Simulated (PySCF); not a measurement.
# C3H8SSi: NMR shifts at several levels of theory, part 2 of 2

PySCF 2.14.0. Atoms count from 0.

### Step 9. NMR shieldings: KT2/pcSseg-1

The job: settings as JSON, then the geometry in Å.

```
{"job": {"kind": "nmr", "xc": "KT2", "basis": "pcSseg-1", "pop": false}, "charge": 0, "multiplicity": 1}
Si    -2.343524     0.260019     0.347049
S     -0.561298     1.441331     0.505689
C      0.650348     0.110168     0.533685
C      0.939503    -0.694415    -0.701608
C      1.931699     0.316815    -0.216974
H     -2.348500    -0.552040    -0.907821
H     -2.486186    -0.668761     1.509553
H     -3.477028     1.229242     0.329761
H      0.715108    -0.404435     1.497782
H      0.368396    -0.453410    -1.602150
H      1.163790    -1.756923    -0.572988
H      2.854892    -0.029817     0.254776
H      2.031847     1.243144    -0.788890
```

Level: GIAO KT2/pcSseg-1 NMR shielding, non-relativistic, gas phase.

What it wrote:

```text
coarse grid: 11472 points
cycle   1  E = -814.4056513870  dE =  3.392e-01  |g| = 3.822e-01  |ddm| = 3.227e+00
cycle   2  E = -814.3598306959  dE =  4.582e-02  |g| = 5.576e-01  |ddm| = 1.051e+00
cycle   3  E = -814.4453497766  dE = -8.552e-02  |g| = 7.704e-02  |ddm| = 7.072e-01
cycle   4  E = -814.4468242386  dE = -1.474e-03  |g| = 3.105e-02  |ddm| = 1.460e-01
cycle   5  E = -814.4470811804  dE = -2.569e-04  |g| = 6.696e-03  |ddm| = 3.825e-02
cycle   6  E = -814.4470918710  dE = -1.069e-05  |g| = 2.305e-03  |ddm| = 1.052e-02
cycle   7  E = -814.4470934953  dE = -1.624e-06  |g| = 3.768e-04  |ddm| = 3.354e-03
final grid: 100272 points
cycle   8  E = -814.4989598664  dE = -1.595e-04  |g| = 1.782e-02  |ddm| = 3.511e-02
cycle   9  E = -814.4988445889  dE =  1.153e-04  |g| = 2.562e-02  |ddm| = 3.958e-02
cycle  10  E = -814.4990096244  dE = -1.650e-04  |g| = 4.660e-03  |ddm| = 3.215e-02
cycle  11  E = -814.4990149812  dE = -5.357e-06  |g| = 1.088e-03  |ddm| = 6.325e-03
cycle  12  E = -814.4990152956  dE = -3.144e-07  |g| = 1.475e-04  |ddm| = 1.269e-03
cycle  13  E = -814.4990153008  dE = -5.155e-09  |g| = 3.157e-05  |ddm| = 2.080e-04
cycle  14  E = -814.4990153011  dE = -2.879e-10  |g| = 1.240e-05  |ddm| = 6.451e-05
converged SCF energy = -814.4990153011

GIAO shielding tensors (ppm)
atom      isotropic    diamagn.    paramagn.     s11        s22        s33       span
  0 Si     416.949     881.583    -464.634    362.304    409.581    478.960    116.656
  1 S      621.853    1059.924    -438.070    436.694    551.179    877.687    440.993
  2 C      168.026     253.664     -85.638    140.396    145.321    218.362     77.966
  3 C      171.897     252.117     -80.220    132.817    171.663    211.212     78.395
  4 C      171.162     254.788     -83.626    138.096    169.042    206.348     68.252
  5 H       26.525      29.160      -2.634     22.545     25.530     31.502      8.957
  6 H       26.571      28.627      -2.056     22.945     24.478     32.289      9.343
  7 H       26.629      27.798      -1.168     23.292     24.009     32.587      9.296
  8 H       29.487      32.132      -2.645     21.496     27.769     39.197     17.701
  9 H       30.836      31.494      -0.659     26.127     28.488     37.892     11.765
 10 H       30.402      30.863      -0.462     25.033     25.890     40.282     15.249
 11 H       30.296      30.127       0.169     24.415     26.033     40.440     16.025
 12 H       30.577      30.997      -0.420     24.773     28.816     38.143     13.369
```

Wall time 27 s (1 thread of Arm Neoverse N1, shared host); peak memory 0.72 GiB.

In short: δ C2 15.2, C3 11.7, Si0 -55.9, S1 -103, H5 4.60, H8 1.69 ppm (means over like atoms).

### Step 10. Nuclear shieldings: KT3/pcSseg-1

The job, as its differences from that of step 9:

```diff
@@ -1,2 +1,2 @@
-{"job": {"kind": "nmr", "xc": "KT2", "basis": "pcSseg-1", "pop": false}, "charge": 0, "multiplicity": 1}
+{"job": {"kind": "nmr", "xc": "KT3", "basis": "pcSseg-1", "pop": false}, "charge": 0, "multiplicity": 1}
 Si    -2.343524     0.260019     0.347049
```

With the program's defaults for keys left out, this is: GIAO KT3/pcSseg-1 NMR shielding, non-relativistic, gas phase.

What it wrote:

```text
coarse grid: 11472 points
cycle   1  E = -813.7462716666  dE =  3.183e-01  |g| = 3.938e-01  |ddm| = 3.245e+00
cycle   2  E = -813.6975839768  dE =  4.869e-02  |g| = 5.757e-01  |ddm| = 1.123e+00
cycle   3  E = -813.7896932965  dE = -9.211e-02  |g| = 7.712e-02  |ddm| = 7.361e-01
cycle   4  E = -813.7911639762  dE = -1.471e-03  |g| = 3.121e-02  |ddm| = 1.421e-01
cycle   5  E = -813.7914212923  dE = -2.573e-04  |g| = 6.881e-03  |ddm| = 3.826e-02
cycle   6  E = -813.7914325365  dE = -1.124e-05  |g| = 2.276e-03  |ddm| = 1.036e-02
cycle   7  E = -813.7914341303  dE = -1.594e-06  |g| = 3.981e-04  |ddm| = 3.439e-03
final grid: 100272 points
cycle   8  E = -813.8364374892  dE = -1.693e-04  |g| = 1.143e-02  |ddm| = 3.495e-02
cycle   9  E = -813.8364331827  dE =  4.306e-06  |g| = 8.016e-03  |ddm| = 1.330e-02
cycle  10  E = -813.8364415321  dE = -8.349e-06  |g| = 4.293e-03  |ddm| = 1.338e-02
cycle  11  E = -813.8364469062  dE = -5.374e-06  |g| = 5.065e-04  |ddm| = 5.508e-03
cycle  12  E = -813.8364469649  dE = -5.864e-08  |g| = 1.546e-04  |ddm| = 7.079e-04
cycle  13  E = -813.8364469713  dE = -6.396e-09  |g| = 2.867e-05  |ddm| = 2.016e-04
cycle  14  E = -813.8364469715  dE = -2.035e-10  |g| = 1.105e-05  |ddm| = 4.466e-05
converged SCF energy = -813.8364469715

GIAO shielding tensors (ppm)
atom      isotropic    diamagn.    paramagn.     s11        s22        s33       span
  0 Si     419.677     880.823    -461.146    367.379    413.632    478.019    110.640
  1 S      621.902    1059.940    -438.039    443.416    550.813    871.477    428.061
  2 C      166.934     252.827     -85.892    139.985    144.667    216.150     76.165
  3 C      170.948     251.590     -80.642    133.708    170.414    208.723     75.015
  4 C      170.359     254.208     -83.849    138.301    168.386    204.389     66.087
  5 H       26.839      29.433      -2.594     22.912     25.857     31.747      8.835
  6 H       26.870      28.884      -2.014     23.344     24.781     32.486      9.142
  7 H       26.971      28.020      -1.050     23.681     24.374     32.857      9.176
  8 H       29.657      32.363      -2.706     21.720     27.990     39.262     17.542
  9 H       30.929      31.693      -0.764     26.217     28.760     37.808     11.591
 10 H       30.550      31.047      -0.497     25.273     26.197     40.179     14.906
 11 H       30.443      30.239       0.204     24.637     26.344     40.346     15.709
 12 H       30.717      31.126      -0.409     24.952     29.078     38.122     13.171
```

Wall time 27 s (1 thread of Arm Neoverse N1, shared host); peak memory 0.72 GiB.

Key values: δ C2 15.4, C3 11.7, Si0 -54.2, S1 -106, H5 4.43, H8 1.66 ppm (means over like atoms).

### Step 11. NMR shieldings: B97-D/pcSseg-1

The job, as its differences from that of step 10:

```diff
@@ -1,2 +1,2 @@
-{"job": {"kind": "nmr", "xc": "KT3", "basis": "pcSseg-1", "pop": false}, "charge": 0, "multiplicity": 1}
+{"job": {"kind": "nmr", "xc": "B97-D", "basis": "pcSseg-1", "pop": false}, "charge": 0, "multiplicity": 1}
 Si    -2.343524     0.260019     0.347049
```

Method: GIAO B97-D/pcSseg-1 NMR shielding, non-relativistic, gas phase.

What it wrote:

```text
coarse grid: 11472 points
cycle   1  E = -806.5981265426  dE =  2.983e-01  |g| = 3.868e-01  |ddm| = 3.254e+00
cycle   2  E = -806.5462829141  dE =  5.184e-02  |g| = 5.890e-01  |ddm| = 1.091e+00
cycle   3  E = -806.6417104146  dE = -9.543e-02  |g| = 6.708e-02  |ddm| = 7.232e-01
cycle   4  E = -806.6428238747  dE = -1.113e-03  |g| = 3.292e-02  |ddm| = 1.358e-01
cycle   5  E = -806.6430938171  dE = -2.699e-04  |g| = 7.998e-03  |ddm| = 3.886e-02
cycle   6  E = -806.6431092494  dE = -1.543e-05  |g| = 2.430e-03  |ddm| = 1.116e-02
cycle   7  E = -806.6431109086  dE = -1.659e-06  |g| = 5.430e-04  |ddm| = 3.592e-03
final grid: 100272 points
cycle   8  E = -806.6676949052  dE = -7.015e-05  |g| = 1.137e-02  |ddm| = 2.742e-02
cycle   9  E = -806.6676511422  dE =  4.376e-05  |g| = 1.611e-02  |ddm| = 2.452e-02
cycle  10  E = -806.6677150388  dE = -6.390e-05  |g| = 2.807e-03  |ddm| = 1.950e-02
cycle  11  E = -806.6677169715  dE = -1.933e-06  |g| = 8.427e-04  |ddm| = 3.949e-03
cycle  12  E = -806.6677171643  dE = -1.928e-07  |g| = 8.424e-05  |ddm| = 9.771e-04
cycle  13  E = -806.6677171662  dE = -1.888e-09  |g| = 3.386e-05  |ddm| = 1.739e-04
cycle  14  E = -806.6677171665  dE = -3.186e-10  |g| = 9.593e-06  |ddm| = 5.113e-05
converged SCF energy = -806.6677171665

GIAO shielding tensors (ppm)
atom      isotropic    diamagn.    paramagn.     s11        s22        s33       span
  0 Si     399.536     879.625    -480.089    345.582    392.761    460.264    114.682
  1 S      602.137    1059.154    -457.018    416.370    527.795    862.244    445.874
  2 C      162.965     252.932     -89.967    134.507    141.073    213.315     78.808
  3 C      167.383     251.612     -84.229    128.849    167.152    206.148     77.299
  4 C      166.933     253.841     -86.908    133.728    165.004    202.068     68.340
  5 H       26.857      29.540      -2.683     22.950     25.903     31.719      8.769
  6 H       26.885      28.963      -2.078     23.359     24.833     32.462      9.104
  7 H       27.004      28.079      -1.075     23.728     24.423     32.861      9.133
  8 H       29.737      32.233      -2.496     21.922     28.107     39.182     17.259
  9 H       30.976      31.799      -0.823     26.291     28.832     37.804     11.513
 10 H       30.631      31.024      -0.393     25.408     26.305     40.181     14.772
 11 H       30.538      30.125       0.413     24.798     26.451     40.366     15.568
 12 H       30.773      31.090      -0.317     25.039     29.151     38.129     13.089
```

Run time: 27 s. Hardware: 1 thread of Arm Neoverse N1, shared host; peak memory 0.72 GiB.

In short: δ C2 16.2, C3 12.0, Si0 -52.3, S1 -105, H5 4.49, H8 1.67 ppm (means over like atoms).

### Step 12. NMR shieldings: B3LYP/pcSseg-1

The job, as its differences from that of step 11:

```diff
@@ -1,2 +1,2 @@
-{"job": {"kind": "nmr", "xc": "B97-D", "basis": "pcSseg-1", "pop": false}, "charge": 0, "multiplicity": 1}
+{"job": {"kind": "nmr", "xc": "B3LYP", "basis": "pcSseg-1", "pop": false}, "charge": 0, "multiplicity": 1}
 Si    -2.343524     0.260019     0.347049
```

With the program's defaults for keys left out, this is: GIAO B3LYP/pcSseg-1 NMR shielding, non-relativistic, gas phase.

What it wrote:

```text
coarse grid: 11472 points
cycle   1  E = -806.7354381043  dE =  3.905e-01  |g| = 3.201e-01  |ddm| = 3.204e+00
cycle   2  E = -806.7257321955  dE =  9.706e-03  |g| = 3.829e-01  |ddm| = 7.478e-01
cycle   3  E = -806.7648345847  dE = -3.910e-02  |g| = 3.671e-02  |ddm| = 4.291e-01
cycle   4  E = -806.7650885450  dE = -2.540e-04  |g| = 2.072e-02  |ddm| = 7.053e-02
cycle   5  E = -806.7651926220  dE = -1.041e-04  |g| = 5.409e-03  |ddm| = 2.661e-02
cycle   6  E = -806.7651989923  dE = -6.370e-06  |g| = 1.501e-03  |ddm| = 5.846e-03
final grid: 100272 points
cycle   7  E = -806.8002586622  dE = -1.948e-05  |g| = 4.553e-03  |ddm| = 1.479e-02
cycle   8  E = -806.8002546080  dE =  4.054e-06  |g| = 6.069e-03  |ddm| = 8.407e-03
cycle   9  E = -806.8002638898  dE = -9.282e-06  |g| = 3.077e-04  |ddm| = 5.247e-03
cycle  10  E = -806.8002639093  dE = -1.955e-08  |g| = 1.529e-04  |ddm| = 6.113e-04
cycle  11  E = -806.8002639148  dE = -5.497e-09  |g| = 4.644e-05  |ddm| = 1.832e-04
cycle  12  E = -806.8002639153  dE = -5.048e-10  |g| = 9.344e-06  |ddm| = 5.163e-05
converged SCF energy = -806.8002639153

GIAO shielding tensors (ppm)
atom      isotropic    diamagn.    paramagn.     s11        s22        s33       span
  0 Si     391.757     878.620    -486.863    338.285    384.095    452.891    114.606
  1 S      606.482    1058.234    -451.752    414.292    536.482    868.671    454.379
  2 C      164.674     252.444     -87.771    135.158    143.248    215.614     80.456
  3 C      167.883     251.272     -83.389    127.996    168.164    207.489     79.493
  4 C      167.570     253.643     -86.072    133.081    166.014    203.617     70.536
  5 H       26.879      29.343      -2.464     22.896     25.956     31.785      8.888
  6 H       26.900      28.799      -1.898     23.330     24.850     32.521      9.191
  7 H       26.995      27.937      -0.942     23.646     24.368     32.972      9.326
  8 H       29.819      32.158      -2.339     21.934     28.058     39.466     17.532
  9 H       30.972      31.652      -0.681     26.153     28.694     38.069     11.916
 10 H       30.629      30.960      -0.331     25.340     26.133     40.415     15.075
 11 H       30.528      30.146       0.382     24.700     26.275     40.609     15.910
 12 H       30.771      31.020      -0.250     24.906     28.980     38.426     13.520
```

It took 20 s on 1 thread of Arm Neoverse N1, shared host; peak memory 0.75 GiB.

In short: δ C2 14.6, C3 11.5, Si0 -53.9, S1 -121, H5 4.46, H8 1.56 ppm (means over like atoms).

### Step 13. Side by side: NMR shifts

Shifts (ppm) of some atoms, chosen among heavy atoms and hydrogens apart, means over like atoms, with basis size and wall time:

| run | C3 | C2 | H5 | H8 | H9 | Si0 | S1 | functions | time |
| --- | --- | --- | --- | --- | --- | --- | --- | --- | --- |
| HF/pcSseg-1 | 7.5 | 5.0 | 4.19 | 1.20 | 0.50 | -49.6 | -184 | 139 | 10 s |
| LDA/pcSseg-1 | 12.6 | 17.8 | 4.86 | 1.79 | 0.55 | -57.2 | -115 | 139 | 21 s |
| PBE/pcSseg-1 | 12.4 | 16.5 | 4.66 | 1.69 | 0.53 | -55.9 | -113 | 139 | 27 s |
| BLYP/pcSseg-1 | 12.4 | 17.0 | 4.55 | 1.67 | 0.50 | -56.7 | -96 | 139 | 27 s |
| BP86/pcSseg-1 | 12.6 | 16.6 | 4.65 | 1.69 | 0.54 | -54.5 | -111 | 139 | 27 s |
| OPBE/pcSseg-1 | 12.3 | 15.9 | 4.59 | 1.69 | 0.59 | -51.7 | -130 | 139 | 26 s |
| KT2/pcSseg-1 | 11.7 | 15.2 | 4.60 | 1.69 | 0.47 | -55.9 | -103 | 139 | 27 s |
| KT3/pcSseg-1 | 11.7 | 15.4 | 4.43 | 1.66 | 0.50 | -54.2 | -106 | 139 | 27 s |
| B97-D/pcSseg-1 | 12.0 | 16.2 | 4.49 | 1.67 | 0.54 | -52.3 | -105 | 139 | 27 s |
| B3LYP/pcSseg-1 | 11.5 | 14.6 | 4.46 | 1.56 | 0.51 | -53.9 | -121 | 139 | 20 s |

### Step 14. Results

This closing draws on all 2 parts.

| quantity | value |
| --- | --- |
| point group | C1 |
| rotational constants (main isotopes) | 6.59, 1.88, 1.59 GHz |
| ¹³C shifts against TMS (HF/pcSseg-1, means over atoms taken as alike) | 7.5, 5.0 ppm |
| ¹H shifts against TMS (HF/pcSseg-1, means over atoms taken as alike) | 4.19, 1.20, 0.76, 0.50 ppm |
| ²⁹Si shifts against TMS (HF/pcSseg-1) | -49.6 ppm |
| ³³S shifts against CS2 (HF/pcSseg-1) | -184 ppm |
| range of the shift of S1 | -184 to -96 ppm |

What this shows: Single values in the summary come from the first run of each kind that ended normally (HF/pcSseg-1), which need not be the best level. The optimisation took 5 steps and gained 0.122 eV; among the close pairs (by a distance rule), Si0–H6 changed most, from 1.444 to 1.495 Å. At HF/pcSseg-1: The largest span, 415 ppm, is at S1, where the paramagnetic term is -360 ppm. Across the 10 runs the shift of S1 moves most, between -184 (HF/pcSseg-1) and -96 ppm (BLYP/pcSseg-1).
